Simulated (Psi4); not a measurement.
# TPSSh/def2-SVP run of CH7BGe (SMILES C[BH][GeH3])

Aim: the energy change on altering one bond length of CH7BGe at TPSSh/def2-SVP, from 2 runs. 

Program for the calculation: Psi4 1.11.

## Step 1: The molecule

CH7BGe: 10 atoms, total charge 0, spin state singlet. As SMILES, `C[BH][GeH3]`. The shape is that of a PBE0-D4/def2-TZVP optimisation.

Bond lengths: C1–B2 1.548 Å, B2–Ge3 2.066 Å, C1–H4 1.093 Å, C1–H5 1.106 Å, C1–H6 1.091 Å, B2–H7 1.200 Å, Ge3–H8 1.544 Å, Ge3–H9 1.542 Å, Ge3–H10 1.542 Å. Some angles: C1–B2–Ge3 123.5°, C1–B2–H7 119.3°, Ge3–B2–H7 117.1°, B2–C1–H4 114.7°, B2–C1–H5 102.9°, B2–C1–H6 116.2°, B2–Ge3–H8 109.4°, B2–Ge3–H9 113.8°, B2–Ge3–H10 112.1°, H4–C1–H5 105.3°.

## Step 2: A single-point energy at TPSSh/def2-SVP

Input file job.in:

```
memory 1.6 GB

molecule system {
  0 1
  C     -2.28902525     1.60248775    -1.09547423
  B     -0.02626719    -0.23243631    -1.36003589
  Ge     2.10005264    -1.48267912     1.66598255
  H     -3.72767375     1.41446000    -2.56435835
  H     -1.41219233     3.47199381    -1.41653870
  H     -3.16925968     1.69829687     0.76685086
  H      0.61605072    -0.91028107    -3.42607346
  H      1.73552447    -4.36035406     1.98099990
  H      1.37798829    -0.24358570     4.20275090
  H      4.95202731    -1.05503410     1.25118767
  units au
  symmetry c1
  no_reorient
  no_com
}

set {
  puream               true
  e_convergence        1e-09
  d_convergence        1e-08
  scf_type             pk
  dft_radial_points    99
  dft_spherical_points 590
}

result, w = energy("tpssh/def2-SVP", return_wfn=True)
oeprop(w, "MULLIKEN_CHARGES", "LOWDIN_CHARGES", "WIBERG_LOWDIN_INDICES", title="TPSSH")
print_variables()
```

Launch:

```sh
$ psi4 -n 1 job.in job.out
```

job.out:

```text
[...]
  Running in c1 symmetry.
[...]
  Nuclear repulsion =  160.491316113330925
[...]
  Multiplicity = 1
[...]
  Nalpha       = 25
  Nbeta        = 25
[...]
    Number of basis functions: 95
[...]
   @RKS iter   1: -2142.12051777612805   -1.83578e+00   2.65315e-02 DIIS/ADIIS
[...]
   @RKS iter  12: -2143.81858741483757    5.45697e-12   3.35430e-09 DIIS
[...]
    Orbital Energies [Eh]
    ---------------------
    Doubly Occupied:
       1A   -398.403959     2A    -49.545310     3A    -44.050245
       4A    -44.050064     5A    -44.049685     6A    -10.116499
       7A     -6.722010     8A     -6.128225     9A     -4.296822
      10A     -4.296432    11A     -4.294920    12A     -1.131301
      13A     -1.131006    14A     -1.128982    15A     -1.128322
      16A     -1.128246    17A     -0.688212    18A     -0.535654
      19A     -0.445796    20A     -0.401371    21A     -0.393980
      22A     -0.336573    23A     -0.320735    24A     -0.308188
      25A     -0.266194
[...]
  @RKS Final Energy: -2143.81858741483757
   => Energetics <=
    Nuclear Repulsion Energy =            160.4913161133309245
    One-Electron Energy =               -3302.2327829555329117
    Two-Electron Energy =                1080.1198632011639802
    DFT Exchange-Correlation Energy =     -82.1969837737996016
    Empirical Dispersion Energy =           0.0000000000000000
    VV10 Nonlocal Energy =                  0.0000000000000000
    Total Energy =                      -2143.8185874148375660
[...]
 Multipole Moments:
 ------------------------------------------------------------------------------------
     Multipole            Electronic (a.u.)      Nuclear  (a.u.)        Total (a.u.)
 ------------------------------------------------------------------------------------
 L = 1.  Multiply by 2.5417464519 to convert [e a0] to [Debye]
 Dipole X            :        -54.0798160           53.7086621           -0.3711539
 Dipole Y            :         39.3181377          -38.9774911            0.3406466
 Dipole Z            :        -40.9864469           40.7332356           -0.2532113
 Magnitude           :                                                    0.5638362
[...]
  Mulliken Charges: (a.u.)
   Center  Symbol    Alpha    Beta     Spin     Total
       1     C     3.05221  3.05221  0.00000 -0.10443
       2     B     2.50612  2.50612  0.00000 -0.01225
       3    GE    15.90917 15.90917  0.00000  0.18166
       4     H     0.47430  0.47430  0.00000  0.05139
       5     H     0.46938  0.46938  0.00000  0.06125
       6     H     0.47619  0.47619  0.00000  0.04762
       7     H     0.50800  0.50800  0.00000 -0.01600
       8     H     0.53264  0.53264  0.00000 -0.06528
       9     H     0.53798  0.53798  0.00000 -0.07596
      10     H     0.53401  0.53401  0.00000 -0.06801
[...]
```

Wall time 50 s (1 thread of Intel Xeon 6975P-C (Granite Rapids), shared host); peak memory 0.89 GiB.

## Step 3: The distorted shape: energy and gradient at TPSSh/def2-SVP

Input file ch7bge.xyz:

```xyz
10
CH7BGe
C     -0.830671     0.897747    -0.191072
B      0.366729    -0.073253    -0.331072
Ge     1.491929    -0.734853     1.270228
H     -1.972600     0.748500    -1.357000
H     -0.366671     1.887047    -0.360972
H     -1.296471     0.948447     0.794428
H      0.706629    -0.431953    -1.424372
H      1.299029    -2.257653     1.436928
H      1.109829    -0.079153     2.612628
H      3.001129    -0.508553     1.050728
```

Input file run.py:

```python
import numpy as np
from ase.calculators.psi4 import Psi4
from ase.io import read

atoms = read('ch7bge.xyz')
calc = Psi4(atoms=atoms, method='tpssh', basis='def2-SVP', memory='1600MB', num_threads=1, charge=0, multiplicity=1, label='ch7bge')
calc.psi4.set_options({'puream': True, 'e_convergence': 1e-09, 'd_convergence': 1e-08, 'scf_type': 'pk', 'dft_radial_points': 99, 'dft_spherical_points': 590})
atoms.calc = calc

forces = atoms.get_forces()
print(f'energy: {atoms.get_potential_energy():.6f} eV')
print('forces / eV A^-1')
print(np.round(forces, 5))
```

Launch:

```sh
$ python run.py
```

ch7bge.dat:

```text
[...]
  Running in c1 symmetry.
[...]
  Nuclear repulsion =  158.716767587452040
[...]
  Multiplicity = 1
[...]
  Nalpha       = 25
  Nbeta        = 25
[...]
    Number of basis functions: 95
[...]
   @RKS iter   1: -2141.98266435243659   -1.84383e+00   2.66185e-02 ADIIS/DIIS
[...]
   @RKS iter  13: -2143.74717699708253    1.81899e-12   1.82575e-09 DIIS
[...]
    Orbital Energies [Eh]
    ---------------------
    Doubly Occupied:
       1A   -398.409930     2A    -49.551235     3A    -44.056145
       4A    -44.055965     5A    -44.055672     6A    -10.155775
       7A     -6.727071     8A     -6.134162     9A     -4.302663
      10A     -4.302273    11A     -4.301057    12A     -1.137122
      13A     -1.136818    14A     -1.135070    15A     -1.134280
      16A     -1.134192    17A     -0.674925    18A     -0.538959
      19A     -0.449527    20A     -0.401059    21A     -0.345702
      22A     -0.337219    23A     -0.324733    24A     -0.312775
      25A     -0.264185
[...]
  @RKS Final Energy: -2143.74717699708253
   => Energetics <=
    Nuclear Repulsion Energy =            158.7167675874520398
    One-Electron Energy =               -3298.4634832188730797
    Two-Electron Energy =                1078.0757763930330384
    DFT Exchange-Correlation Energy =     -82.0762377586948588
    Empirical Dispersion Energy =           0.0000000000000000
    VV10 Nonlocal Energy =                  0.0000000000000000
    Total Energy =                      -2143.7471769970829882
[...]
 Multipole Moments:
 ------------------------------------------------------------------------------------
     Multipole            Electronic (a.u.)      Nuclear  (a.u.)        Total (a.u.)
 ------------------------------------------------------------------------------------
 L = 1.  Multiply by 2.5417464519 to convert [e a0] to [Debye]
 Dipole X            :          7.9849264           -8.1401262           -0.1551997
 Dipole Y            :         -5.3601560            5.6510048            0.2908487
 Dipole Z            :          5.6386615           -5.7256953           -0.0870338
 Magnitude           :                                                    0.3409616
[...]
  -Total Gradient:
     Atom            X                  Y                   Z
    ------   -----------------  -----------------  -----------------
       1        0.043984478265     0.010077025291     0.050167942978
       2        0.005451116804     0.002514508807     0.006069241960
       3       -0.000841135454    -0.000215618878    -0.002633795670
       4       -0.060271672532    -0.009282425127    -0.062961178813
       5        0.003640724076    -0.005268382980     0.007138472751
       6        0.010835227276     0.000686134613    -0.000497160945
       7       -0.002562754368     0.001204179335     0.003085144879
       8        0.000206433318     0.000443963931     0.000112797058
       9       -0.000156788441    -0.000002465874    -0.000692582831
      10       -0.000286235366    -0.000155059334     0.000213174566
[...]
```

The script printed:

```text
energy: -58334.331972 eV
forces / eV A^-1
[[-2.26177e+00 -5.18180e-01 -2.57974e+00]
 [-2.80310e-01 -1.29300e-01 -3.12090e-01]
 [ 4.32500e-02  1.10900e-02  1.35440e-01]
 [ 3.09929e+00  4.77320e-01  3.23759e+00]
 [-1.87210e-01  2.70910e-01 -3.67080e-01]
 [-5.57170e-01 -3.52800e-02  2.55700e-02]
 [ 1.31780e-01 -6.19200e-02 -1.58640e-01]
 [-1.06200e-02 -2.28300e-02 -5.80000e-03]
 [ 8.06000e-03  1.30000e-04  3.56100e-02]
 [ 1.47200e-02  7.97000e-03 -1.09600e-02]]
```

Wall time 53 s (1 thread of Intel Xeon 6975P-C (Granite Rapids), shared host); peak memory 0.92 GiB.

## Step 4: Results

Level: TPSSh/def2-SVP.

```
                                                         quantity           value
                                        first shape: total energy  -2143.81859 Eh
                                       first shape: dipole moment          1.43 D
                                         first shape: HOMO energy        -7.24 eV
                                         first shape: LUMO energy        -2.13 eV
                                       first shape: HOMO–LUMO gap         5.11 eV
                                    distorted shape: total energy  -2143.74718 Eh
                                   distorted shape: dipole moment          0.87 D
                                     distorted shape: HOMO energy        -7.19 eV
                                     distorted shape: LUMO energy        -2.39 eV
                                   distorted shape: HOMO–LUMO gap         4.80 eV
                        distorted shape: largest force on an atom      4.507 eV/Å
energy change with the C1–H4 bond stretched from 1.093 to 1.639 Å        1.943 eV
```

What this shows: With the C1–H4 bond stretched from 1.093 to 1.639 Å the energy rises by 1.94 eV (187 kJ/mol). The first shape isn't relaxed at this level, so the change isn't measured from a minimum. Mulliken charges (first shape) run from -0.10 on C1 to +0.18 on Ge3.
